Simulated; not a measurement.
This script for a polarisability from point charges of CH5B2N, SMILES BC=NB with the Python package of the program (0.2.0) holds a mistake.

Script `field_ch5b2n.py`:
```python
# -*- coding: utf-8 -*-
"""Response of CH5B2N to a pair of distant point charges."""

import dft
import numpy as np

geometry_ang = [
    ("B", (0.7692, 1.4144, -1.0187)),
    ("C", (0.1519, 0.1031, -0.4953)),
    ("N", (-0.23, 0.0066, 0.7235)),
    ("B", (-0.6767, -1.2662, 1.3115)),
    ("H", (1.0478, 1.548, -2.1797)),
    ("H", (0.8255, 2.4062, -0.3116)),
    ("H", (0.0971, -0.7319, -1.1764)),
    ("H", (-0.839, -2.2228, 0.6338)),
    ("H", (-1.0573, -1.3035, 2.4959)),
]
geometry = dft.Crystal.molecule()
for symbol, xyz in geometry_ang:
    geometry = geometry.atom(symbol, xyz)

setup = (
    geometry.calculation()
    .basis(gaussian="def2-SVP")
    .correlation("MP2")
    .occupations("fermi_dirac", width=0.1)
    .forces()
)
# charges +q and -q at -R and +R make a nearly even field 2 k q / R^2 at the centre
centre = np.mean([site.position_ang for site in geometry.cartesian_sites], axis=0)
field = 2 * 14.399645 * 4.0 / 25.0 ** 2


def dipole(axis, sign):
    arm = 25.0 * np.eye(3)[axis]
    pair = [{"charge": sign * 4.0, "position_ang": (centre - arm).tolist()}, {"charge": -sign * 4.0, "position_ang": (centre + arm).tolist()}]
    deck = setup.input().set(dft.key.basis.gaussian.point_charges, pair)
    return np.array(dft.Session.from_dict(deck).plan().execute().report["charge_distribution"]["dipole_moment_e_ang"])


print(f"field {field:.4f} V/A")
alpha = np.array([(dipole(axis, 1) - dipole(axis, -1)) / (2 * field) * 14.399645 for axis in range(3)])
print("polarisability tensor (A^3)")
print(np.array2string(alpha, precision=3, suppress_small=True))
print(f"mean {np.trace(alpha) / 3:.3f} A^3 = {np.trace(alpha) / 3 / 0.14818471:.2f} bohr^3")
```

```console
$ python field_ch5b2n.py
field 0.1843 V/A
Traceback (most recent call last):
  File "field_ch5b2n.py", line 42, in <module>
    alpha = np.array([(dipole(axis, 1) - dipole(axis, -1)) / (2 * field) * 14.399645 for axis in range(3)])
                       ~~~~~~^^^^^^^^^
  File "field_ch5b2n.py", line 38, in dipole
    return np.array(dft.Session.from_dict(deck).plan().execute().report["charge_distribution"]["dipole_moment_e_ang"])
                    ~~~~~~~~~~~~~~~~~~~~~~~~^^^^^^
dft.RefusalError: invalid value for `basis.gaussian`: such a run doesn't read scf.occupations; remove what it names
$ echo $?
1
```

Find the fault and give the corrected script.

The fault: in this program a Gaussian-basis run takes no smearing. The change:

```diff
--- before
+++ after
@@ -25,3 +25,2 @@
     .correlation("MP2")
-    .occupations("fermi_dirac", width=0.1)
     .forces()
```

After the fix:

```console
$ python field_ch5b2n.py
field 0.1843 V/A
polarisability tensor (A^3)
[[ 4.176  1.28  -1.479]
 [ 1.295  6.795 -1.113]
 [-1.5   -1.133  7.748]]
mean 6.240 A^3 = 42.11 bohr^3
```

Reading the output:
- The geometry is a force-field or estimated start, not a minimum of this method, and the basis set is short of its limit. The field of two point charges is only nearly even.
- Without diffuse functions polarisabilities are unreliable, as a rule too low, and they change with the bond lengths of this unrelaxed start.
- Wall time of the script: 14 s on 1 thread of Arm Neoverse V1, with other jobs on the host, peak memory 0.22 GiB.
